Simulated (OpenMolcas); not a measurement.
**BGeSiH4F (SMILES F[SiH]1[BH][GeH2]1): a chain of runs**

Wanted: the energy (HF/ANO-R0), then a single-point energy (CASSCF(2,2)/ANO-R1), then an energy scan (CASPT2(2,2)/ANO-R1), then an energy scan (SC-NEVPT2(2,2)/ANO-R1), then the energy along one coordinate (MC-PDFT[tPBE](2,2)/ANO-R1) of BGeSiH4F. 

Program for the calculation: OpenMolcas 26.06.

### Step 1. The structure to begin with

BGeSiH4F: 8 atoms, total charge 0, spin state singlet. SMILES: `F[SiH]1[BH][GeH2]1`. The coordinates come from a PBE0-D4/def2-TZVP relaxation.

Bond lengths: F1–Si2 1.593 Å, Si2–B3 1.853 Å, B3–Ge4 1.921 Å, Si2–H5 1.480 Å, B3–H6 1.187 Å, Ge4–H7 1.537 Å, Ge4–H8 1.538 Å. Angles: F1–Si2–B3 128.9°, Si2–B3–Ge4 100.3°, F1–Si2–H5 105.5°, B3–Si2–H5 125.6°, Si2–B3–H6 133.1°, Ge4–B3–H6 126.6°, B3–Ge4–H7 123.7°, B3–Ge4–H8 127.8°, H7–Ge4–H8 108.5°. A long bond or contact: Si2–Ge4 2.898 Å.

### Step 2. The energy at HF/ANO-R0 (sfX2C) (run 1)

struct.xyz reads:

```xyz
8

F     -2.802200    -0.097000     1.042600
Si    -1.254200    -0.152100     0.669600
B     -0.400100     0.469700    -0.853200
Ge     1.417000    -0.002300    -0.444500
H     -0.596000    -0.820500     1.814600
H     -0.786100     1.014100    -1.834400
H      1.843400    -0.708900     0.852500
H      2.670300     0.239800    -1.303100
```

step1.inp reads:

```
* BFGeH4Si Hartree-Fock
&GATEWAY
Coord=struct.xyz
Basis=ANO-R0
Group=NoSym
&SEWARD
&SCF
PrOrbitals=0
&LOCALISATION
Occupied
Freeze
Pipek-Mezey
&LOCALISATION
FileOrb=$Project.LocOrb
Virtual
Pipek-Mezey
```

Run with:

```
$ export MOLCAS_MEM=1860
$ pymolcas step1.inp > step1.log
```

What it wrote:

```text
--- Start Module: gateway ---
[...]
--- Stop Module: gateway /rc=_RC_ALL_IS_WELL_ ---
[...]
      Basis functions           41
[...]
       Convergence after  13 Iterations
[...]
::    Total SCF energy                              -2512.6257959641
[...]
      Total spin, S                                     0.0000000000
[...]
      Total electronic charge=   64.000000
      Total            charge=   -0.000000
[...]
      Dipole Moment (debye):
      Origin of the operator (angstrom)=    0.1116   -0.0101   -0.0308
                   X= -1.0200E+00               Y= -5.3417E-01               Z=  1.3973E+00           Total=  1.8106E+00
      Quadrupole Moment (debye*angstrom):
[...]
--- Start Module: localisation ---
[...]
--- Stop Module: localisation /rc=_RC_ALL_IS_WELL_ ---
--- Start Module: localisation ---
[...]
--- Stop Module: localisation /rc=_RC_ALL_IS_WELL_ ---
[...]
```

Wall time 7.5 s (1 thread of Intel Xeon Platinum 8259CL at 2.50GHz (Skylake/Cascade Lake), shared host); peak memory 0.41 GiB.

### Step 3. A single-point energy at CASSCF(2,2)/ANO-R1 (sfX2C, RICD fitting) (run 2)

struct.xyz is that of step 2.

step2.inp reads:

```
* BFGeH4Si CASSCF
>>> EXPORT MOLCAS_PRINT=2

&GATEWAY
  Coord = struct.xyz
  Basis = ANO-R0
  Group = NoSym

&SEWARD

&RASSCF
  FileOrb = $CurrDir/step1.LocOrb
  Alter = 2
  1 28 32
  1 33 38
  Spin = 1
  Nactel = 2 0 0
  Inactive = 31
  Ras2 = 2
  OrbListing = Nothing
>>> COPY $Project.RunFile RUNFIL1
>>> COPY $Project.RasOrb INPORB

&GATEWAY
  Coord = struct.xyz
  Basis = ANO-R1
  Group = NoSym
  RICD

&SEWARD
>>> COPY $Project.RunFile RUNFIL2

&EXPBAS

&RASSCF
  FileOrb = $Project.ExpOrb
  Spin = 1
  Nactel = 2 0 0
  Inactive = 31
  Ras2 = 2
  OrbListing = Nothing
```

Run with:

```
$ export MOLCAS_MEM=1860
$ pymolcas step2.inp > step2.log
```

What it wrote:

```text
--- Start Module: gateway ---
[...]
--- Stop Module: gateway /rc=_RC_ALL_IS_WELL_ ---
[...]
      Basis functions           41
[...]
      Number of active orbitals                  2
[...]
      Spin quantum number                      0.0
[...]
      Active orbitals                            2
[...]
      Number of CSFs                             3
[...]
      Number of root(s) required                 1
[...]
      Convergence after 14 iterations
[...]
      printout of CI-coefficients larger than  0.05 for root  1
      energy=   -2512.641788
      conf/sym  11     Coeff  Weight
             1  20   0.99402 0.98808
             3  02  -0.10917 0.01192
      Natural orbitals and occupation numbers for root  1
      sym 1:   1.976162   0.023838
      ************************************************************************************************************************
      *                                                    Final results                                                     *
[...]
::    RASSCF root number  1 Total energy:  -2512.64178832
[...]
      Basis functions          105
[...]
--- Start Module: expbas ---
[...]
--- Stop Module: expbas /rc=_RC_ALL_IS_WELL_ ---
--- Start Module: rasscf ---
[...]
      Convergence after 24 iterations
[...]
      Natural orbitals and occupation numbers for root  1
      sym 1:   1.987285   0.012715
      ************************************************************************************************************************
      *                                                    Final results                                                     *
[...]
::    RASSCF root number  1 Total energy:  -2513.26877493
[...]
      Total electronic charge=   64.000000
      Total            charge=   -0.000000
[...]
      Dipole Moment (debye):
      Origin of the operator (angstrom)=    0.1116   -0.0101   -0.0308
                   X=  1.7171E+00               Y= -7.1702E-01               Z=  9.2164E-01           Total=  2.0765E+00
      Quadrupole Moment (debye*angstrom):
[...]
--- Stop Module: rasscf /rc=_RC_ALL_IS_WELL_ ---
[...]
```

Run time: 33 s. Hardware: 1 thread of Intel Xeon Platinum 8259CL at 2.50GHz (Skylake/Cascade Lake), shared host; peak memory 0.41 GiB.

### Step 4. The energy along one coordinate at CASPT2(2,2)/ANO-R1 (sfX2C, RICD fitting, ipea shift 0.25 Eh, pt2 variant SS) (run 3)

step3.inp reads:

```
>>> COPY $CurrDir/step2.RasOrb $Project.RasOrb
>>> ForEach K in (1, 2, 3, 4, 5, 6, 7, 8, 9)

&GATEWAY
  COORD = $CurrDir/point$K.xyz
  BASIS = ANO-R1
  GROUP = NoSym
  RICD

&SEWARD

&RASSCF
  FILEORB = $Project.RasOrb
  SPIN = 1
  NACTEL = 2 0 0
  INACTIVE = 31
  RAS2 = 2
  ORBLISTING = Nothing

&CASPT2
  IMAGINARY = 0.2
  FROZEN = 16
>>> EndDo
```

Run with:

```
$ export MOLCAS_MEM=1860
$ pymolcas step3.inp > step3.log
```

What it wrote:

```text
[...]
      Basis functions          105
[...]
      Number of active orbitals                  2
[...]
      Spin quantum number                      0.0
[...]
      Active orbitals                            2
[...]
      Number of CSFs                             3
[...]
      Number of root(s) required                 1
[...]
      Convergence after 28 iterations
[...]
      printout of CI-coefficients larger than  0.05 for root  1
      energy=   -2513.244160
      conf/sym  11     Coeff  Weight
             1  20   0.99784 0.99569
             3  02  -0.06563 0.00431
      Natural orbitals and occupation numbers for root  1
      sym 1:   1.991386   0.008614
      ************************************************************************************************************************
      *                                                    Final results                                                     *
[...]
::    RASSCF root number  1 Total energy:  -2513.24415951
[...]
      E2 (Variational):          -0.8449034099
[...]
::    CASPT2 Root  1     Total energy:  -2514.08906292
[...]
      Convergence after 17 iterations
[...]
      Natural orbitals and occupation numbers for root  1
      sym 1:   1.987294   0.012706
      ************************************************************************************************************************
      *                                                    Final results                                                     *
[...]
      Convergence after 20 iterations
[...]
      Natural orbitals and occupation numbers for root  1
      sym 1:   1.735355   0.264645
      ************************************************************************************************************************
      *                                                    Final results                                                     *
[...]
      Convergence after 22 iterations
[...]
      Natural orbitals and occupation numbers for root  1
      sym 1:   1.433472   0.566528
      ************************************************************************************************************************
      *                                                    Final results                                                     *
[...]
      Convergence after 23 iterations
[...]
      Natural orbitals and occupation numbers for root  1
      sym 1:   1.173190   0.826810
      ************************************************************************************************************************
      *                                                    Final results                                                     *
[...]
::    RASSCF root number  1 Total energy:  -2513.08270485
[...]
::    CASPT2 Root  1     Total energy:  -2513.88371609
[...]
      Convergence after  9 iterations
[...]
      Natural orbitals and occupation numbers for root  1
      sym 1:   1.039756   0.960244
      ************************************************************************************************************************
      *                                                    Final results                                                     *
[...]
::    RASSCF root number  1 Total energy:  -2513.08124883
[...]
      Dipole Moment (debye):
      Origin of the operator (angstrom)=   -0.3211    0.0053    0.0735
                   X=  6.7346E-01               Y= -6.6200E-01               Z=  1.1361E+00           Total=  1.4773E+00
      Quadrupole Moment (debye*angstrom):
[...]
      E2 (Variational):          -0.7996926630
      Total energy:           -2513.8809414882
[...]
      Reference weight:           0.82550
[...]
::    CASPT2 Root  1     Total energy:  -2513.88094149
[...]
```

Run time: 3.9 min. Hardware: 1 thread of Intel Xeon Platinum 8259CL at 2.50GHz (Skylake/Cascade Lake), shared host; peak memory 0.16 GiB.

The scan, from its lowest point:

```
Si2–F1 (Å)  energy (kJ/mol)
     1.434             59.2
     1.593              0.0
     1.753             39.0
     1.992            159.3
     2.310            324.1
     2.709            474.1
     3.187            564.5
     3.824            598.4
     4.780            605.6
```

### Step 5. An energy scan at SC-NEVPT2(2,2)/ANO-R1 (sfX2C, RICD fitting, pt2 variant SC-NEVPT2) (run 4)

step4.inp reads:

```
>>> COPY $CurrDir/step2.RasOrb $Project.RasOrb
>>> ForEach K in (1, 2, 3, 4, 5, 6, 7, 8, 9)

&GATEWAY
 COORD=$CurrDir/point$K.xyz
 BASIS=ANO-R1
 GROUP=NoSym
 RICD

&SEWARD

&RASSCF
 FILEORB=$Project.RasOrb
 SPIN=1
 NACTEL=2 0 0
 INACTIVE=31
 RAS2=2
 ORBLISTING=Nothing

&CASPT2
 SC-NEVPT2
 FROZEN=16
>>> EndDo
```

Run with:

```
$ export MOLCAS_MEM=1860
$ pymolcas step4.inp > step4.log
```

What it wrote:

```text
--- Start Module: gateway ---
[...]
--- Stop Module: gateway /rc=_RC_ALL_IS_WELL_ ---
[...]
      Basis functions          105
[...]
      Number of active orbitals                  2
[...]
      Spin quantum number                      0.0
[...]
      Active orbitals                            2
[...]
      Number of CSFs                             3
[...]
      Number of root(s) required                 1
[...]
      Convergence after 28 iterations
[...]
      printout of CI-coefficients larger than  0.05 for root  1
      energy=   -2513.244160
      conf/sym  11     Coeff  Weight
             1  20   0.99784 0.99569
             3  02  -0.06563 0.00431
      Natural orbitals and occupation numbers for root  1
      sym 1:   1.991386   0.008614
      ************************************************************************************************************************
      *                                                    Final results                                                     *
[...]
::    RASSCF root number  1 Total energy:  -2513.24415951
[...]
      E2 (Variational):          -0.8413049079
[...]
::    SC-NEVPT2 Root  1     Total energy:  -2514.08536576
[...]
      Convergence after 17 iterations
[...]
      Natural orbitals and occupation numbers for root  1
      sym 1:   1.987294   0.012706
      ************************************************************************************************************************
      *                                                    Final results                                                     *
[...]
      Convergence after 20 iterations
[...]
      Natural orbitals and occupation numbers for root  1
      sym 1:   1.735355   0.264645
      ************************************************************************************************************************
      *                                                    Final results                                                     *
[...]
      Convergence after 22 iterations
[...]
      Natural orbitals and occupation numbers for root  1
      sym 1:   1.433472   0.566528
      ************************************************************************************************************************
      *                                                    Final results                                                     *
[...]
      Convergence after 23 iterations
[...]
      Natural orbitals and occupation numbers for root  1
      sym 1:   1.173190   0.826810
      ************************************************************************************************************************
      *                                                    Final results                                                     *
[...]
::    RASSCF root number  1 Total energy:  -2513.08270485
[...]
::    SC-NEVPT2 Root  1     Total energy:  -2513.87925356
[...]
--- Start Module: rasscf ---
[...]
      Convergence after  9 iterations
[...]
      Natural orbitals and occupation numbers for root  1
      sym 1:   1.039756   0.960244
      ************************************************************************************************************************
      *                                                    Final results                                                     *
[...]
::    RASSCF root number  1 Total energy:  -2513.08124883
[...]
      Total electronic charge=   64.000000
      Total            charge=   -0.000000
[...]
--- Stop Module: rasscf /rc=_RC_ALL_IS_WELL_ ---
[...]
      E2 (Variational):          -0.7955817536
      Total energy:           -2513.8768305787
[...]
      Reference weight:           0.82236
[...]
::    SC-NEVPT2 Root  1     Total energy:  -2513.87683058
[...]
```

Run time: 3.8 min. Hardware: 1 thread of Intel Xeon Platinum 8259CL at 2.50GHz (Skylake/Cascade Lake), shared host; peak memory 0.16 GiB.

The scan, from its lowest point:

```
Si2–F1 (Å)  energy (kJ/mol)
     1.434             63.9
     1.593              0.0
     1.753             34.4
     1.992            150.6
     2.310            317.7
     2.709            477.9
     3.187            572.7
     3.824            605.0
     4.780            611.4
```

### Step 6. An energy scan at MC-PDFT[tPBE](2,2)/ANO-R1 (sfX2C, RICD fitting) (run 5)

step5.input reads:

```
* BFGeH4Si MC-PDFT
>>> EXPORT MOLCAS_PRINT=2
>>> COPY $CurrDir/step2.RasOrb $Project.RasOrb
>>> ForEach K in (1, 2, 3, 4, 5, 6, 7, 8, 9)

&GATEWAY
 COORD=$CurrDir/point$K.xyz
 BASIS=ANO-R1
 GROUP=NoSym
 RICD

&SEWARD

&RASSCF
 FILEORB=$Project.RasOrb
 SPIN=1
 NACTEL=2 0 0
 INACTIVE=31
 RAS2=2
 ORBLISTING=Nothing

&MCPDFT
 KSDFT=T:PBE
>>> EndDo
```

Run with:

```
$ export MOLCAS_MEM=1860
$ pymolcas step5.input > step5.log
```

What it wrote:

```text
--- Start Module: gateway ---
[...]
--- Stop Module: gateway /rc=_RC_ALL_IS_WELL_ ---
[...]
      Basis functions          105
[...]
      Number of active orbitals                  2
[...]
      Spin quantum number                      0.0
[...]
      Active orbitals                            2
[...]
      Number of CSFs                             3
[...]
      Number of root(s) required                 1
[...]
      Convergence after 28 iterations
[...]
      printout of CI-coefficients larger than  0.05 for root  1
      energy=   -2513.244160
      conf/sym  11     Coeff  Weight
             1  20   0.99784 0.99569
             3  02  -0.06563 0.00431
      Natural orbitals and occupation numbers for root  1
      sym 1:   1.991386   0.008614
      ************************************************************************************************************************
      *                                                    Final results                                                     *
[...]
::    RASSCF root number  1 Total energy:  -2513.24415951
[...]
::    MCPDFT root number  1 Total energy:  -2515.53179119
[...]
      Convergence after 17 iterations
[...]
      Natural orbitals and occupation numbers for root  1
      sym 1:   1.987294   0.012706
      ************************************************************************************************************************
      *                                                    Final results                                                     *
[...]
      Convergence after 20 iterations
[...]
      Natural orbitals and occupation numbers for root  1
      sym 1:   1.735355   0.264645
      ************************************************************************************************************************
      *                                                    Final results                                                     *
[...]
      Convergence after 22 iterations
[...]
      Natural orbitals and occupation numbers for root  1
      sym 1:   1.433472   0.566528
      ************************************************************************************************************************
      *                                                    Final results                                                     *
[...]
      Convergence after 23 iterations
[...]
      Natural orbitals and occupation numbers for root  1
      sym 1:   1.173190   0.826810
      ************************************************************************************************************************
      *                                                    Final results                                                     *
[...]
::    RASSCF root number  1 Total energy:  -2513.08270485
[...]
::    MCPDFT root number  1 Total energy:  -2515.32433163
[...]
      Convergence after  9 iterations
[...]
      Natural orbitals and occupation numbers for root  1
      sym 1:   1.039756   0.960244
      ************************************************************************************************************************
      *                                                    Final results                                                     *
[...]
::    RASSCF root number  1 Total energy:  -2513.08124883
[...]
      Total electronic charge=   64.000000
      Total            charge=   -0.000000
[...]
      Dipole Moment (debye):
      Origin of the operator (angstrom)=   -0.3211    0.0053    0.0735
                   X=  6.7346E-01               Y= -6.6200E-01               Z=  1.1361E+00           Total=  1.4773E+00
      Quadrupole Moment (debye*angstrom):
[...]
::    MCPDFT root number  1 Total energy:  -2515.32067628
[...]
```

Wall time 3.8 min (1 thread of Intel Xeon Platinum 8259CL at 2.50GHz (Skylake/Cascade Lake), shared host); peak memory 0.16 GiB.

The scan, from its lowest point:

```
Si2–F1 (Å)  energy (kJ/mol)
     1.434             67.9
     1.593              0.0
     1.753             27.0
     1.992            129.9
     2.310            279.9
     2.709            439.0
     3.187            562.5
     3.824            612.6
     4.780            622.2
```

### Step 7. Outcome

| quantity | value |
| --- | --- |
| run 1, HF/ANO-R0: total energy | -2512.62580 Eh |
| run 1, HF/ANO-R0: dipole moment | 1.81 D |
| run 1, HF/ANO-R0: HOMO energy | -9.36 eV |
| run 1, HF/ANO-R0: LUMO energy | -1.13 eV |
| run 1, HF/ANO-R0: HOMO–LUMO gap | 8.23 eV |
| run 2, CASSCF(2,2)/ANO-R1: total energy | -2513.26877 Eh |
| run 2, CASSCF(2,2)/ANO-R1: dipole moment (CASSCF density) | 2.08 D |
| run 3, CASPT2(2,2)/ANO-R1: lowest energy of the scan | -2514.11162 Eh |
| run 4, SC-NEVPT2(2,2)/ANO-R1: lowest energy of the scan | -2514.10969 Eh |
| run 5, MC-PDFT[tPBE](2,2)/ANO-R1: lowest energy of the scan | -2515.55766 Eh |

What this shows: Mulliken charges (run 1, HF/ANO-R0) run from -0.74 on B3 to +0.80 on Si2; they depend strongly on the basis. Mulliken charges (run 2, CASSCF(2,2)/ANO-R1) run from -0.43 on B3 to +0.41 on Si2; they depend strongly on the basis.
